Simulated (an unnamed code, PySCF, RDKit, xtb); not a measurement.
# Isomers of BSiNH8O3, a sample narrowed down, part 2 of 3

A sample of isomers of BSiNH8O3 is drawn. Aim: find which of them has the lowest free energy at 298.15 K, then its properties. The sample is small against all isomers, and the most stable one of this formula need not be in it. One structure proposed beforehand is put among the starts (marked given), to see whether the search confirms or beats it.

xtb, the unnamed code and PySCF; isolated molecules.

### 7 After refinement

| label | spin | r2SCAN-D4/def2-SVP (kcal/mol) | PBE0-D4/def2-SVP, relaxed (kcal/mol) | time |
| --- | --- | --- | --- | --- |
| c531a | singlet | 0.0 | 0.0 | 32 s |
| c213c | singlet | 14.3 | 15.4 | 25 s |
| c130ar | singlet | 12.9 | 16.4 | 20 s |
| c958b | singlet | 17.2 | 18.3 | 34 s |

c531a: Bond lengths: B1–N2 1.646 Å, B1–O3 1.459 Å, O3–Si6 1.624 Å, O4–Si6 1.652 Å, O5–Si6 1.693 Å, N2–H7 1.019 Å, N2–H8 1.020 Å, N2–H9 1.032 Å, B1–H10 1.225 Å, B1–H11 1.234 Å, Si6–H12 1.482 Å, O4–H13 0.962 Å, O5–H14 0.962 Å. Some angles: N2–B1–O3 104.5°, B1–O3–Si6 123.9°, O3–Si6–O4 110.7°, O3–Si6–O5 103.6°, O4–Si6–O5 111.1°, B1–N2–H7 112.0°, B1–N2–H8 111.1°, B1–N2–H9 106.9°, N2–B1–H10 106.0°, N2–B1–H11 103.7°.

c213c: Bond lengths: B1–N2 1.692 Å, B1–O4 1.414 Å, B1–O5 1.466 Å, N2–Si6 1.824 Å, O3–Si6 1.633 Å, O3–H7 0.994 Å, Si6–H8 1.489 Å, Si6–H9 1.486 Å, N2–H10 1.022 Å, N2–H11 1.024 Å, B1–H12 1.231 Å, O4–H13 0.963 Å, O5–H14 0.962 Å. Some angles: B1–N2–Si6 112.3°, N2–B1–O4 107.8°, N2–B1–O5 101.2°, O4–B1–O5 115.3°, N2–Si6–O3 104.9°, B1–N2–H10 104.1°, B1–N2–H11 107.7°, Si6–N2–H10 113.7°, Si6–N2–H11 112.1°, N2–B1–H12 103.2°.

c130ar: Bond lengths: B1–N2 1.764 Å, B1–O3 1.413 Å, B1–O4 1.416 Å, B1–O5 1.448 Å, N2–Si6 1.803 Å, O3–H7 0.960 Å, O4–H8 0.960 Å, O5–H9 0.961 Å, N2–H10 1.021 Å, N2–H11 1.021 Å, Si6–H12 1.481 Å, Si6–H13 1.499 Å, Si6–H14 1.485 Å. Some angles: B1–N2–Si6 110.5°, N2–B1–O3 104.4°, N2–B1–O4 105.3°, N2–B1–O5 98.0°, O3–B1–O4 112.6°, O3–B1–O5 116.6°, O4–B1–O5 117.1°, B1–N2–H10 105.0°, B1–N2–H11 105.5°, Si6–N2–H10 114.4°.

c958b: Bond lengths: B1–O4 1.456 Å, B1–O5 1.641 Å, N2–Si6 1.781 Å, O3–Si6 1.656 Å, O4–Si6 1.632 Å, O5–H7 1.025 Å, N2–H8 1.019 Å, N2–H9 1.020 Å, Si6–H10 1.486 Å, O3–H11 0.962 Å, B1–H12 1.228 Å, B1–H13 1.219 Å, O5–H14 0.966 Å. Some angles: B1–O4–Si6 119.2°, O4–B1–O5 104.1°, N2–Si6–O3 104.4°, N2–Si6–O4 107.1°, O3–Si6–O4 110.2°, O4–B1–H12 114.7°, O4–B1–H13 113.5°, O5–B1–H12 101.8°, O5–B1–H13 104.7°, B1–O5–H7 102.2°.

### 8 Vibrations and thermal terms

The lowest few in one piece go on as finalists. In this search the thermal terms come from GFN2-xTB at its own nearest minimum. The first, c130ar:

File start.xyz:

```xyz
14
c130ar
B     -1.085065     0.257563    -0.089818
N      0.505795     0.240252    -0.852705
O     -1.657431     1.482561    -0.498676
O     -1.765143    -0.865103    -0.620447
O     -0.647865     0.173907     1.287921
Si     1.731319    -0.472388     0.260885
H     -1.627294     2.100420     0.235206
H     -1.464813    -1.679530    -0.210145
H     -1.339338    -0.189853     1.847771
H      0.375165    -0.277352    -1.723015
H      0.693792     1.209282    -1.113293
H      2.054018     0.490794     1.338442
H      2.970620    -0.701343    -0.550681
H      1.243239    -1.798411     0.717455
```

Run with:

```bash
xtb start.xyz --gfn 2 --ohess tight
```

Standard output, cut to the lines that bear on the results:

```text
[...]
         ::                     SUMMARY                     ::
         :::::::::::::::::::::::::::::::::::::::::::::::::::::
         :: total energy             -22.293375935785 Eh    ::
         :: gradient norm              0.000565758933 Eh/a0 ::
         :: HOMO-LUMO gap              5.687467206522 eV    ::
         ::.................................................::
         :: SCC energy               -22.440375052023 Eh    ::
         :: -> isotropic ES            0.142822461148 Eh    ::
         :: -> anisotropic ES          0.001552496138 Eh    ::
         :: -> anisotropic XC         -0.008212517210 Eh    ::
         :: -> dispersion             -0.008842909824 Eh    ::
         :: repulsion energy           0.146999116239 Eh    ::
         :: add. restraining           0.000000000000 Eh    ::
         :: total charge               0.000000000000 e     ::
         :::::::::::::::::::::::::::::::::::::::::::::::::::::
[...]
          | TOTAL ENERGY              -22.293375935789 Eh   |
          | TOTAL ENTHALPY            -22.186506351703 Eh   |
          | TOTAL FREE ENERGY         -22.229014419166 Eh   |
          | GRADIENT NORM               0.000565767238 Eh/α |
[...]
```

### 9 Thermal terms of the finalists

As xtb prints them, at 298.15 K, with its own treatment of low modes:

| label | SMILES | spin | lowest mode (cm⁻¹) | zero-point (kcal/mol) | G − E (kcal/mol) |
| --- | --- | --- | --- | --- | --- |
| c531a | [NH3+][BH2-]O[SiH](O)O | singlet | 62 | 63.5 | 42.9 |
| c213c | O[SiH2][NH2+][BH-](O)O | singlet | 78 | 61.7 | 41.5 |
| c130ar | O[B-](O)(O)[NH2+][SiH3] | singlet | 66 | 60.7 | 40.4 |
| c958b | N[Si@H](O)O[BH2-][OH2+] | singlet | 56 | 62.3 | 41.9 |

### 10 Energies at the top level

Single points at CCSD(T)/def2-SVP + MP2/def2-TZVPP - MP2/def2-SVP on the refined geometries decide the order.

c531a, CCSD(T)/def2-SVP:

File input.yaml:

```yaml
crystal:
  periodic: [false, false, false]
  atoms:
    - symbol: B
      position_ang: [-0.305569, -0.267863, -0.242811]
    - symbol: "N"
      position_ang: [0.263696, 1.187064, -0.761174]
    - symbol: O
      position_ang: [-1.311946, -0.640019, -1.231108]
    - symbol: O
      position_ang: [-2.332361, -1.245257, -3.651459]
    - symbol: O
      position_ang: [0.070353, 0.069374, -3.325095]
    - symbol: Si
      position_ang: [-0.960958, -1.136947, -2.736709]
    - symbol: H
      position_ang: [1.077771, 1.490090, -0.227921]
    - symbol: H
      position_ang: [-0.455741, 1.907533, -0.695371]
    - symbol: H
      position_ang: [0.511656, 1.075359, -1.757083]
    - symbol: H
      position_ang: [-0.775905, -0.068208, 0.870670]
    - symbol: H
      position_ang: [0.696959, -0.987079, -0.232741]
    - symbol: H
      position_ang: [-0.280612, -2.446377, -2.874330]
    - symbol: H
      position_ang: [-3.049035, -0.662446, -3.381933]
    - symbol: H
      position_ang: [0.443373, -0.071450, -4.200498]
basis:
  gaussian:
    orbitals: def2-SVP
correlation:
  method: ccsd_t
  frozen_orbitals: {O: 1, "N": 1, B: 1, H: 0, Si: 5}
```

Run with:

```bash
dft run input.yaml --threads 2 --pin off --max-ram 6090MiB --events-out events.jsonl --progress --plain --runs-dir runs
```

Standard output, cut to the lines that bear on the results:

```text
Warning: RAYON_NUM_THREADS=2 ignored (pool sized by the plan → 2); use --threads N
Functional definition: HF
  name "HF"
[...]
1251 factors; integrals over basis functions are off by at most 1.1e-3 eV
[...]
mean field -16250.17820713 eV, -597.1830343456 hartree, gradient 9.1e-6 eV, S^2 0.000000; 0 other end points of the search recorded, 0 dependent functions left out
10 core orbitals not correlated: weight in the atoms' cores, before any rotation towards them, 1.000 or more for the frozen orbitals, at most 0.000 for the correlated occupied ones
reference -16250.17820713 eV, -597.1830343456 hartree; 19, 19 occupied and 99, 99 virtual orbitals, 1251 factors
second order -25.49741722 eV of doubles, -0.00000000 eV of singles
cycle   1  -26.06522525 eV  change   -5.7e-1 eV  update   1.1e-1
[...]
cycle   9  -26.80609422 eV  change    6.2e-6 eV  update   1.5e-5
perturbative correction -0.60651018 eV, -0.0222888379 hartree
Total energy: -16277.59081153 eV, -598.1904289764 hartree
```

Run time: 9.6 s. Hardware: 2 threads of Intel Xeon 6975P-C (Granite Rapids), shared host; peak memory 0.91 GiB.

### 11 c531a at MP2/def2-TZVPP

input.yaml: that of step 10 with these lines changed.

```diff
@@ -5,3 +5,3 @@
       position_ang: [-0.305569, -0.267863, -0.242811]
-    - symbol: "N"
+    - symbol: N
       position_ang: [0.263696, 1.187064, -0.761174]
@@ -33,5 +33,7 @@
   gaussian:
-    orbitals: def2-SVP
+    orbitals: def2-TZVPP
+magnetization:
+  spin_polarized: false
 correlation:
-  method: ccsd_t
+  method: mp2
   frozen_orbitals: {O: 1, "N": 1, B: 1, H: 0, Si: 5}
```

Run with:

```bash
dft run input.yaml --threads 2 --pin off --max-ram 6090MiB --events-out events.jsonl --progress --plain --runs-dir runs
```

Standard output, cut to the lines that bear on the results:

```text
Warning: RAYON_NUM_THREADS=2 ignored (pool sized by the plan → 2); use --threads N
Functional definition: HF
  name "HF"
[...]
1843 factors; integrals over basis functions are off by at most 1.4e-3 eV
[...]
mean field -16263.72078579 eV, -597.6807149321 hartree, gradient 2.7e-6 eV, S^2 0.000000; 0 other end points of the search recorded, 0 dependent functions left out
10 core orbitals not correlated: weight in the atoms' cores, before any rotation towards them, 1.000 or more for the frozen orbitals, at most 0.000 for the correlated occupied ones
reference -16263.72078579 eV, -597.6807149321 hartree; 19, 19 occupied and 280, 280 virtual orbitals, 1843 factors
second order -32.36615000 eV of doubles, -0.00000000 eV of singles
Total energy: -16296.08693580 eV, -598.8701490061 hartree
```

Run time: 6.3 s. Hardware: 2 threads of Intel Xeon 6975P-C (Granite Rapids), shared host; peak memory 0.94 GiB.

### 12 c130ar at CCSD(T)/def2-SVP

File input.yaml:

```yaml
crystal:
  periodic: [false, false, false]
  atoms:
    - symbol: B
      position_ang: [-1.085065, 0.257563, -0.089818]
    - symbol: N
      position_ang: [0.505795, 0.240252, -0.852705]
    - symbol: O
      position_ang: [-1.657431, 1.482561, -0.498676]
    - symbol: O
      position_ang: [-1.765143, -0.865103, -0.620447]
    - symbol: O
      position_ang: [-0.647865, 0.173907, 1.287921]
    - symbol: Si
      position_ang: [1.731319, -0.472388, 0.260885]
    - symbol: H
      position_ang: [-1.627294, 2.100420, 0.235206]
    - symbol: H
      position_ang: [-1.464813, -1.679530, -0.210145]
    - symbol: H
      position_ang: [-1.339338, -0.189853, 1.847771]
    - symbol: H
      position_ang: [0.375165, -0.277352, -1.723015]
    - symbol: H
      position_ang: [0.693792, 1.209282, -1.113293]
    - symbol: H
      position_ang: [2.054018, 0.490794, 1.338442]
    - symbol: H
      position_ang: [2.970620, -0.701343, -0.550681]
    - symbol: H
      position_ang: [1.243239, -1.798411, 0.717455]
basis:
  gaussian: {orbitals: def2-SVP}
correlation: {method: ccsd_t, frozen_orbitals: {O: 1, "N": 1, B: 1, H: 0, Si: 5}}
```

Run with:

```bash
dft run input.yaml --threads 2 --pin off --max-ram 6090MiB --events-out events.jsonl --progress --plain --runs-dir runs
```

Standard output, cut to the lines that bear on the results:

```text
Warning: RAYON_NUM_THREADS=2 ignored (pool sized by the plan → 2); use --threads N
Functional definition: HF
  name "HF"
[...]
1248 factors; integrals over basis functions are off by at most 1.2e-3 eV
[...]
mean field -16249.40537053 eV, -597.1546331245 hartree, gradient 9.2e-6 eV, S^2 0.000000; 0 other end points of the search recorded, 0 dependent functions left out
10 core orbitals not correlated: weight in the atoms' cores, before any rotation towards them, 1.000 or more for the frozen orbitals, at most 0.000 for the correlated occupied ones
reference -16249.40537053 eV, -597.1546331245 hartree; 19, 19 occupied and 99, 99 virtual orbitals, 1248 factors
second order -25.43959027 eV of doubles, -0.00000000 eV of singles
cycle   1  -26.07532162 eV  change   -6.4e-1 eV  update   1.0e-1
[...]
cycle   9  -26.80800860 eV  change   -6.3e-7 eV  update   2.1e-5
perturbative correction -0.61881850 eV, -0.0227411604 hartree
Total energy: -16276.83219763 eV, -598.1625504299 hartree
```

Run time: 9.9 s. Hardware: 2 threads of Intel Xeon 6975P-C (Granite Rapids), shared host; peak memory 0.9 GiB.

### 13 The ranking

Energies in kcal/mol from c531a; G adds the thermal terms to the CCSD(T)/def2-SVP + MP2/def2-TZVPP - MP2/def2-SVP energy. The columns left of the relaxed level are at the tight-binding geometries, except for labels with r, relaxed at the screening level.

| label | SMILES | spin | r2SCAN-D4/def2-SVP | PBE0-D4/def2-SVP | HF/def2-SVP | MP2/def2-SVP | CCSD(T)/def2-SVP + MP2/def2-TZVPP - MP2/def2-SVP | G | share at equilibrium | T1 |
| --- | --- | --- | --- | --- | --- | --- | --- | --- | --- | --- |
| c531a | [NH3+][BH2-]O[SiH](O)O | singlet | 0.0 | 0.0 | 0.0 | 0.0 | 0.0 | 0.0 | 100.0 % | 0.011 |
| c958b | N[Si@H](O)O[BH2-][OH2+] | singlet | 17.2 | 18.3 | 23.9 | 20.3 | 22.3 | 21.4 | < 0.1 % | 0.011 |
| c213c | O[SiH2][NH2+][BH-](O)O | singlet | 14.3 | 15.4 | 20.3 | 17.4 | 23.8 | 22.4 | < 0.1 % | 0.012 |
| c130ar | O[B-](O)(O)[NH2+][SiH3] | singlet | 12.9 | 16.4 | 17.8 | 19.2 | 29.3 | 26.8 | < 0.1 % | 0.011 |

Lowest found: c531a, `[NH3+][BH2-]O[SiH](O)O`, a singlet. Bond lengths: B1–N2 1.646 Å, B1–O3 1.459 Å, O3–Si6 1.624 Å, O4–Si6 1.652 Å, O5–Si6 1.693 Å, N2–H7 1.019 Å, N2–H8 1.020 Å, N2–H9 1.032 Å, B1–H10 1.225 Å, B1–H11 1.234 Å, Si6–H12 1.482 Å, O4–H13 0.962 Å, O5–H14 0.962 Å. Some angles: N2–B1–O3 104.5°, B1–O3–Si6 123.9°, O3–Si6–O4 110.7°, O3–Si6–O5 103.6°, O4–Si6–O5 111.1°, B1–N2–H7 112.0°, B1–N2–H8 111.1°, B1–N2–H9 106.9°, N2–B1–H10 106.0°, N2–B1–H11 103.7°.

```xyz
14

B    -0.3056   -0.2679   -0.2428
N     0.2637    1.1871   -0.7612
O    -1.3119   -0.6400   -1.2311
O    -2.3324   -1.2453   -3.6515
O     0.0704    0.0694   -3.3251
Si   -0.9610   -1.1369   -2.7367
H     1.0778    1.4901   -0.2279
H    -0.4557    1.9075   -0.6954
H     0.5117    1.0754   -1.7571
H    -0.7759   -0.0682    0.8707
H     0.6970   -0.9871   -0.2327
H    -0.2806   -2.4464   -2.8743
H    -3.0490   -0.6624   -3.3819
H     0.4434   -0.0714   -4.2005
```

### 14 Density, orbitals and dipole (PBE0/def2-SVPD)

File input.yaml:

```yaml
crystal:
  periodic: [false, false, false]
  atoms:
    - {symbol: B, position_ang: [-0.305569, -0.267863, -0.242811]}
    - {symbol: N, position_ang: [0.263696, 1.187064, -0.761174]}
    - {symbol: O, position_ang: [-1.311946, -0.640019, -1.231108]}
    - {symbol: O, position_ang: [-2.332361, -1.245257, -3.651459]}
    - {symbol: O, position_ang: [0.070353, 0.069374, -3.325095]}
    - {symbol: Si, position_ang: [-0.960958, -1.136947, -2.736709]}
    - {symbol: H, position_ang: [1.077771, 1.490090, -0.227921]}
    - {symbol: H, position_ang: [-0.455741, 1.907533, -0.695371]}
    - {symbol: H, position_ang: [0.511656, 1.075359, -1.757083]}
    - {symbol: H, position_ang: [-0.775905, -0.068208, 0.870670]}
    - {symbol: H, position_ang: [0.696959, -0.987079, -0.232741]}
    - {symbol: H, position_ang: [-0.280612, -2.446377, -2.874330]}
    - {symbol: H, position_ang: [-3.049035, -0.662446, -3.381933]}
    - {symbol: H, position_ang: [0.443373, -0.071450, -4.200498]}
basis:
  gaussian: {orbitals: def2-SVPD}
output: {forces: true, orbitals: {seedname: orbitals}}
hamiltonian: {xc: pbe0}
```

Run with:

```bash
dft run input.yaml --threads 2 --pin off --max-ram 6090MiB --events-out events.jsonl --progress --plain --runs-dir runs
```

Standard output, cut to the lines that bear on the results:

```text
Warning: RAYON_NUM_THREADS=2 ignored (pool sized by the plan → 2); use --threads N
Functional definition: PBE0
  name "PBE0"
[...]
1646 factors; their error is unknown
[...]
mean field -16300.14391157 eV, -599.0192401159 hartree, gradient 1.1e-5 eV, S^2 0.000000; 0 other end points of the search recorded, 0 dependent functions left out
[...]
reference -16300.14395180 eV, -599.0192415943 hartree; 29, 29 occupied and 168, 168 virtual orbitals, 1646 factors
[...]
Atom 9 at    -0.775905    -0.068208     0.870670 Å, force     0.015193    -0.037811    -0.046374 eV/Å
Atom 10 at     0.696959    -0.987079    -0.232741 Å, force    -0.081866     0.018883    -0.014865 eV/Å
Atom 11 at    -0.280612    -2.446377    -2.874330 Å, force     0.009935     0.031754     0.007278 eV/Å
Atom 12 at    -3.049035    -0.662446    -3.381933 Å, force     0.004668    -0.062550    -0.082699 eV/Å
Atom 13 at     0.443373    -0.071450    -4.200498 Å, force    -0.041838     0.064538     0.099293 eV/Å
Dipole moment:     0.407540     0.913691    -0.314495 e Å
```

Run time: 4.2 s. Hardware: 2 threads of Intel Xeon 6975P-C (Granite Rapids), shared host; peak memory 0.6 GiB.

(Continued in part 3 of 3.)
